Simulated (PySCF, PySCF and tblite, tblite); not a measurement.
# C₇H₈O: conformers and averaged spectra, part 3 of 3

PySCF and tblite. Atoms count from 0. Earlier steps stand in the parts before.

## Step 12: The ensemble: properties at PBE0/pcSseg-1 in chloroform

The job: settings as JSON, then the geometry in Å.

```
{"job": {"study": "conf", "smiles": "OCc1ccccc1", "search": {"seed": 887, "n_embed": 90, "ff_keep": 18, "window": 3.0, "nmax": 8, "temps": [220, 260, 298.15, 340, 380], "t_ref": 298.15, "order": 0.002, "geom": true}, "level": {"nmr": {"xc": "PBE0", "basis": "pcSseg-1", "solvent": "chloroform"}, "sp": {"xc": "CAM-B3LYP", "basis": "def2-TZVP", "solvent": "chloroform"}, "j": {"xc": "B3LYP", "basis": {"default": "pcSseg-1", "H": "pcJ-1"}, "nuclei": ["H", "F", "P", "Si", "B"], "top": 4}}, "kind": "conf"}, "charge": 0, "multiplicity": 1}
O     -2.792176     0.666022    -0.206108
C     -1.968668    -0.437700    -0.455818
C     -0.507136    -0.187324    -0.171617
C      0.352327    -1.241292     0.154465
C      1.706059    -1.007750     0.386563
C      2.216547     0.287646     0.304048
C      1.365329     1.344415    -0.014877
C      0.012638     1.108008    -0.253136
H     -2.679156     0.912500     0.718794
H     -2.297442    -1.338237     0.099738
H     -2.095805    -0.674170    -1.525761
H     -0.045489    -2.257983     0.232279
H      2.365333    -1.840525     0.642790
H      3.276765     0.473013     0.492237
H      1.758202     2.362038    -0.080883
H     -0.662595     1.929739    -0.504128
```

What it wrote:

```text
conformer  sym    E(xTB)   E(DFT)   G(298.15 K)  weight  dipole/D
    1     C1      0.000    0.000    0.000   0.7952    1.715
    2     C1      1.905    0.831    0.804   0.2048    2.210

mean shielding (ppm) by class
class atoms           220 K      260 K   298.15 K      340 K      380 K
  0 O  0            306.601    307.126    307.555    307.957    308.287
  1 C  1            117.286    117.339    117.382    117.422    117.454
  2 C  2             35.245     35.321     35.383     35.442      35.49
  3 C  3,7           54.039     54.073     54.101     54.128     54.149
  4 C  4,6           50.217     50.229     50.239     50.248     50.256
  5 C  5             51.741     51.782     51.815     51.846     51.872
  6 H  8             30.462     30.448     30.436     30.424     30.415
  7 H  9,10          26.387     26.378     26.371     26.365     26.359
  8 H  11,15         23.594     23.595     23.596     23.597     23.597
  9 H  12,14         23.625     23.625     23.626     23.626     23.626
 10 H  13            23.748     23.749      23.75     23.751     23.752
```

It took 2.5 min on 1 thread of Arm Neoverse V2, shared host. This counts the runs that the step sums up.

The search (ETKDG and KDG, MMFF94s, GFN2-xTB) embedded 90 structures, kept 2 distinct ones after the force field and 2 after xTB; 2 were carried on (window 3.0 kcal/mol at the search's own energies). Energies: CAM-B3LYP/def2-TZVP in chloroform with D3(BJ).

The conformers at 298 K:

| no. | group | mirror pair | ΔE xTB | ΔE DFT | ΔG | weight (%) | μ (D) | H8–O0–C1–C2 (°) | O0–C1–C2–C3 (°) | A, B, C (GHz) |
| --- | --- | --- | --- | --- | --- | --- | --- | --- | --- | --- |
| 1 | C1 | yes | 0.00 | 0.00 | 0.00 | 79.5 | 1.72 | -58 | 154 | 4.88, 1.49, 1.17 |
| 2 | C1 | yes | 1.91 | 0.83 | 0.80 | 20.5 | 2.21 | -174 | 12 | 4.94, 1.50, 1.16 |

Energies in kcal/mol. ΔG holds xTB vibrations and rotation, symmetry numbers and mirror pairs.

Weights (%) by temperature:

```
no.  220 K  260 K  298 K  340 K  380 K
  1   85.2   82.1   79.5   77.1   75.2
  2   14.8   17.9   20.5   22.9   24.8
```

Other ways of weighting, at the same temperature:

```csv
scheme,1,2,mean μ (D)
DFT free energy,80,20,1.82
"DFT energy, symmetry counted",80,20,1.81
DFT energy alone,80,20,1.81
"xTB energy, symmetry counted",96,4,1.73
xTB free energy,96,4,1.74
lowest conformer only,100,0,1.72
equal weights,50,50,1.96
```

Shifts against references run at the same level (17O H2O 341.0, 13C TMS 185.2, 1H TMS 31.25 ppm of shielding), by class of atoms, at 298 K:

```
   atoms                                              environment  no. 1  no. 2  average
      C2                              substituted aromatic carbon  150.3  147.8    149.8
  C4, C6                                              aromatic CH  135.0  134.6    134.9
      C5                                              aromatic CH  133.6  132.3    133.3
  C3, C7                                              aromatic CH  131.3  130.2    131.1
      C1                 sp3 CH2 bonded to O, on an aromatic ring   68.1   66.4     67.8
H11, H15                               hydrogen on an aromatic CH   7.66   7.62     7.65
H12, H14                               hydrogen on an aromatic CH   7.62   7.61     7.62
     H13                               hydrogen on an aromatic CH   7.51   7.46     7.50
 H9, H10  hydrogen on an sp3 CH2 bonded to O, on an aromatic ring   4.82   5.10     4.88
      H8                            hydrogen on an alcohol oxygen   0.71   1.19     0.81
      O0                                           alcohol oxygen   36.9   19.9     33.4
```

Couplings (Hz, B3LYP/pcSseg-1+pcJ-1; one pair named for each class, the eight largest averages at most for each number of bonds), from conformers that hold 100 % of the weight:

| pair | bonds | no. 1 | no. 2 | average |
| --- | --- | --- | --- | --- |
| H9–H10 | 2 | -17.1 | -14.6 | -16.6 |
| H11–H12 | 3 | 8.6 | 8.7 | 8.6 |
| H12–H13 | 3 | 8.2 | 8.2 | 8.2 |
| H8–H9 | 3 | 9.2 | 1.4 | 7.6 |
| H11–H15 | 4 | 1.4 | 1.4 | 1.4 |
| H9–H11 | 4 | -1.1 | -1.3 | -1.2 |
| H12–H14 | 4 | 0.8 | 0.9 | 0.8 |
| H11–H13 | 4 | 0.8 | 0.8 | 0.8 |

Effective distances for nuclear Overhauser effects, ⟨r⁻⁶⟩^(−1/6) as a mean over all pairs of two classes, so longer than the nearest pair where a class holds remote atoms (Å): H8···H9 2.47; H12···H13 2.49; H11···H12 2.79; H9···H11 2.87; H8···H11 2.94.

## Step 13: Shieldings, conformer 1: HF/pcSseg-1

The job: settings as JSON, then the geometry in Å.

```
{"job": {"xc": "HF", "basis": "pcSseg-1", "scf": {"damp": 0.3}, "kind": "nmr", "pop": false}, "charge": 0, "multiplicity": 1}
O     -2.792176     0.666022    -0.206108
C     -1.968668    -0.437700    -0.455818
C     -0.507136    -0.187324    -0.171617
C      0.352327    -1.241292     0.154465
C      1.706059    -1.007750     0.386563
C      2.216547     0.287646     0.304048
C      1.365329     1.344415    -0.014877
C      0.012638     1.108008    -0.253136
H     -2.679156     0.912500     0.718794
H     -2.297442    -1.338237     0.099738
H     -2.095805    -0.674170    -1.525761
H     -0.045489    -2.257983     0.232279
H      2.365333    -1.840525     0.642790
H      3.276765     0.473013     0.492237
H      1.758202     2.362038    -0.080883
H     -0.662595     1.929739    -0.504128
```

What it wrote:

```text
damping 0.30 in the first 6 cycles
final grid: 132640 points
cycle   1  E = -344.4155822468  dE =  2.179e+00  |g| = 6.280e-01  |ddm| = 3.713e+00
cycle   2  E = -344.5128355121  dE = -9.725e-02  |g| = 2.309e-01  |ddm| = 6.709e-01
cycle   3  E = -344.5278671428  dE = -1.503e-02  |g| = 1.017e-01  |ddm| = 2.920e-01
cycle   4  E = -344.5311002360  dE = -3.233e-03  |g| = 4.863e-02  |ddm| = 1.276e-01
cycle   5  E = -344.5318704007  dE = -7.702e-04  |g| = 2.382e-02  |ddm| = 6.537e-02
cycle   6  E = -344.5321049261  dE = -2.345e-04  |g| = 6.838e-03  |ddm| = 4.629e-02
cycle   7  E = -344.5321257617  dE = -2.084e-05  |g| = 2.134e-03  |ddm| = 1.402e-02
cycle   8  E = -344.5321280392  dE = -2.277e-06  |g| = 7.364e-04  |ddm| = 5.655e-03
cycle   9  E = -344.5321281771  dE = -1.379e-07  |g| = 1.262e-04  |ddm| = 8.072e-04
cycle  10  E = -344.5321281879  dE = -1.080e-08  |g| = 2.782e-05  |ddm| = 3.634e-04
cycle  11  E = -344.5321281883  dE = -4.683e-10  |g| = 1.486e-05  |ddm| = 4.607e-05
converged SCF energy = -344.5321281883

GIAO shielding tensors (ppm)
atom      isotropic    diamagn.    paramagn.     s11        s22        s33       span
  0 O      312.891     390.017     -77.125    259.935    309.236    369.503    109.568
  1 C      131.338     235.274    -103.936    105.797    125.645    162.571     56.774
  2 C       40.779     263.304    -222.525    -66.272     10.272    178.335    244.607
  3 C       58.699     252.965    -194.266    -54.736     52.383    178.449    233.185
  4 C       54.678     255.080    -200.401    -65.148     44.902    184.281    249.429
  5 C       56.312     255.214    -198.902    -61.286     46.022    184.201    245.487
  6 C       53.803     255.158    -201.355    -67.120     43.802    184.726    251.846
  7 C       57.890     252.011    -194.121    -60.232     44.109    189.794    250.026
  8 H       31.090      32.296      -1.206     23.213     28.082     41.975     18.762
  9 H       27.317      29.122      -1.805     21.058     28.288     32.605     11.546
 10 H       27.001      27.434      -0.433     22.527     27.073     31.402      8.876
 11 H       24.402      32.416      -8.014     20.204     24.609     28.394      8.190
 12 H       24.181      30.211      -6.029     20.293     25.357     26.894      6.601
 13 H       24.259      29.792      -5.533     20.436     25.592     26.748      6.312
 14 H       24.052      30.460      -6.408     20.124     25.073     26.959      6.835
 15 H       23.670      32.295      -8.625     18.919     22.965     29.126     10.207
```

Run time: 9 s. Hardware: 1 thread of Arm Neoverse V2, shared host; peak memory 1.1 GiB.

This run: HOMO -9.06 eV, LUMO 3.28 eV; dipole 1.64 D.

## Step 14: Shieldings, conformer 2: HF/pcSseg-1

The job: settings as JSON, then the geometry in Å.

```
{"job": {"xc": "HF", "basis": "pcSseg-1", "scf": {"damp": 0.3}, "kind": "nmr", "pop": false}, "charge": 0, "multiplicity": 1}
O     -2.621874    -1.069616    -0.458759
C     -1.978908     0.004130     0.167009
C     -0.675423     0.306547    -0.521730
C     -0.368820    -0.262688    -1.758617
C      0.832544     0.045241    -2.397022
C      1.737974     0.925018    -1.808130
C      1.437133     1.495386    -0.570602
C      0.239740     1.185474     0.067848
H     -3.485944    -1.182789    -0.054405
H     -2.604256     0.921664     0.143942
H     -1.771892    -0.205122     1.236734
H     -1.083088    -0.953899    -2.208050
H      1.062495    -0.408819    -3.364300
H      2.679146     1.164465    -2.308843
H      2.143225     2.182341    -0.097478
H      0.013428     1.630869     1.041689
```

What it wrote:

```text
damping 0.30 in the first 6 cycles
final grid: 132640 points
cycle   1  E = -344.4136568998  dE =  2.192e+00  |g| = 6.267e-01  |ddm| = 3.720e+00
cycle   2  E = -344.5108937258  dE = -9.724e-02  |g| = 2.291e-01  |ddm| = 6.697e-01
cycle   3  E = -344.5257133016  dE = -1.482e-02  |g| = 1.012e-01  |ddm| = 2.805e-01
cycle   4  E = -344.5289064208  dE = -3.193e-03  |g| = 4.845e-02  |ddm| = 1.272e-01
cycle   5  E = -344.5296679631  dE = -7.615e-04  |g| = 2.372e-02  |ddm| = 6.506e-02
cycle   6  E = -344.5298996856  dE = -2.317e-04  |g| = 6.769e-03  |ddm| = 4.657e-02
cycle   7  E = -344.5299201786  dE = -2.049e-05  |g| = 2.077e-03  |ddm| = 1.419e-02
cycle   8  E = -344.5299224557  dE = -2.277e-06  |g| = 5.404e-04  |ddm| = 5.888e-03
cycle   9  E = -344.5299225329  dE = -7.724e-08  |g| = 1.294e-04  |ddm| = 6.058e-04
cycle  10  E = -344.5299225473  dE = -1.440e-08  |g| = 3.870e-05  |ddm| = 3.570e-04
cycle  11  E = -344.5299225488  dE = -1.469e-09  |g| = 2.272e-05  |ddm| = 8.004e-05
cycle  12  E = -344.5299225494  dE = -6.189e-10  |g| = 8.285e-06  |ddm| = 6.217e-05
converged SCF energy = -344.5299225494

GIAO shielding tensors (ppm)
atom      isotropic    diamagn.    paramagn.     s11        s22        s33       span
  0 O      329.168     386.701     -57.533    280.634    297.574    409.297    128.663
  1 C      133.114     237.838    -104.724    112.496    119.122    167.724     55.227
  2 C       43.443     260.264    -216.820    -67.913     20.800    177.444    245.357
  3 C       57.966     249.179    -191.214    -58.923     40.361    192.459    251.382
  4 C       54.090     255.116    -201.026    -66.921     44.535    184.655    251.576
  5 C       57.463     255.051    -197.587    -59.618     48.010    183.998    243.616
  6 C       55.289     254.434    -199.145    -64.908     46.511    184.263    249.171
  7 C       59.790     252.307    -192.517    -53.453     52.603    180.221    233.675
  8 H       30.738      29.000       1.739     19.772     26.742     45.701     25.929
  9 H       26.999      28.646      -1.646     21.394     28.055     31.549     10.156
 10 H       27.038      29.834      -2.796     20.812     28.111     32.190     11.377
 11 H       23.554      31.177      -7.623     18.323     22.905     29.434     11.111
 12 H       24.082      29.377      -5.296     20.173     25.082     26.990      6.817
 13 H       24.307      29.249      -4.941     20.452     25.723     26.747      6.295
 14 H       24.185      30.376      -6.191     20.268     25.375     26.913      6.645
 15 H       24.467      32.474      -8.006     20.149     24.555     28.697      8.548
```

It took 9.1 s on 1 thread of Arm Neoverse V2, shared host; peak memory 1.1 GiB.

In short: HOMO -8.83 eV, LUMO 3.44 eV; dipole 1.91 D.

## Step 15: Averages: properties at HF/pcSseg-1

The job: settings as JSON, then the geometry in Å.

```
{"job": {"study": "conf", "smiles": "OCc1ccccc1", "search": {"seed": 887, "n_embed": 90, "ff_keep": 18, "window": 3.0, "nmax": 8, "temps": [220, 260, 298.15, 340, 380], "t_ref": 298.15, "order": 0.002, "geom": true}, "level": {"nmr": {"xc": "HF", "basis": "pcSseg-1", "scf": {"damp": 0.3}}, "change": "HF/pcSseg-1; damp 0.3", "top": 4}, "kind": "conf"}, "charge": 0, "multiplicity": 1}
O     -2.792176     0.666022    -0.206108
C     -1.968668    -0.437700    -0.455818
C     -0.507136    -0.187324    -0.171617
C      0.352327    -1.241292     0.154465
C      1.706059    -1.007750     0.386563
C      2.216547     0.287646     0.304048
C      1.365329     1.344415    -0.014877
C      0.012638     1.108008    -0.253136
H     -2.679156     0.912500     0.718794
H     -2.297442    -1.338237     0.099738
H     -2.095805    -0.674170    -1.525761
H     -0.045489    -2.257983     0.232279
H      2.365333    -1.840525     0.642790
H      3.276765     0.473013     0.492237
H      1.758202     2.362038    -0.080883
H     -0.662595     1.929739    -0.504128
```

What it wrote:

```text
conformer  sym    E(xTB)   E(DFT)   G(298.15 K)  weight  dipole/D
    1     C1      0.000    0.000    0.000   0.9361    1.636
    2     C1      1.905    1.617    1.590   0.0639    1.910

mean shielding (ppm) by class
class atoms           220 K      260 K   298.15 K      340 K      380 K
  0 O  0            313.348    313.633    313.931    314.269    314.588
  1 C  1            131.388    131.419    131.451    131.488    131.523
  2 C  2             40.853       40.9     40.949     41.004     41.056
  3 C  3,7           58.311     58.321     58.332     58.344     58.355
  4 C  4,6           54.253     54.261     54.269     54.279     54.287
  5 C  5             56.345     56.365     56.386      56.41     56.432
  6 H  8             31.081     31.074     31.068     31.061     31.054
  7 H  9,10          27.155     27.152      27.15     27.147     27.144
  8 H  11,15         24.035     24.035     24.034     24.034     24.033
  9 H  12,14         24.117     24.117     24.118     24.118     24.118
 10 H  13             24.26     24.261     24.262     24.263     24.264
```

It took 18 s on 1 thread of Arm Neoverse V2, shared host. This counts the runs that the step sums up.

Against the first level, at 298 K (shifts, ppm; largest changes first):

| atoms | PBE0/pcSseg-1 in chloroform | HF/pcSseg-1 | change |
| --- | --- | --- | --- |
| O0 | 33.4 | 19.4 | -14.0 |
| C1 | 67.8 | 59.4 | -8.4 |
| C4, C6 | 134.9 | 136.6 | +1.7 |
| C3, C7 | 131.1 | 132.5 | +1.5 |
| C5 | 133.3 | 134.5 | +1.1 |
| H9, H10 | 4.88 | 4.54 | -0.34 |
| H8 | 0.81 | 0.62 | -0.19 |
| C2 | 149.8 | 149.9 | +0.1 |
| H13 | 7.50 | 7.42 | -0.07 |
| H12, H14 | 7.62 | 7.57 | -0.05 |

Weights: from CAM-B3LYP/def2-TZVP in chloroform energies 1: 80 %, 2: 20 %; from HF/pcSseg-1 energies 1: 94 %, 2: 6 % (with a dispersion term where the level has one and the same thermal terms, so they don't follow from the SCF energies alone). Times: 2.5 min and 18 s.

## Step 16: Outcome

What follows sums up all 3 parts.

| quantity | value |
| --- | --- |
| conformers | 2; the first in weight is no. 1 (C1), 80 % at 298 K |
| root-mean-square dipole | 1.83 D |
| averaged 13C shifts (PBE0/pcSseg-1 in chloroform) | 149.8, 134.9, 133.3, 131.1, 67.8 ppm |
| averaged 1H shifts (PBE0/pcSseg-1 in chloroform) | 7.65, 7.62, 7.50, 4.88, 0.81 ppm |

In words: Conformer 1 leads with 80 % at 298 K, and its share goes from 85 % at 220 K to 75 % at 380 K. Among conformers over 5 %, H8 differs by 0.48 ppm, while the average moves by 0.05 ppm from 220 to 380 K. Among vicinal couplings, H8–H9 differs most between the conformers listed (9.2 for no. 1, 1.4 for no. 2; average 7.6 Hz). Protons on O, N, S or Se exchange and bind to solvent, so their values hold for the lone molecule only. Going from PBE0/pcSseg-1 in chloroform to HF/pcSseg-1 moves O0 most, by 14.0 ppm; the energies behind both averages, dispersion terms included where typed, rank the same conformer first.
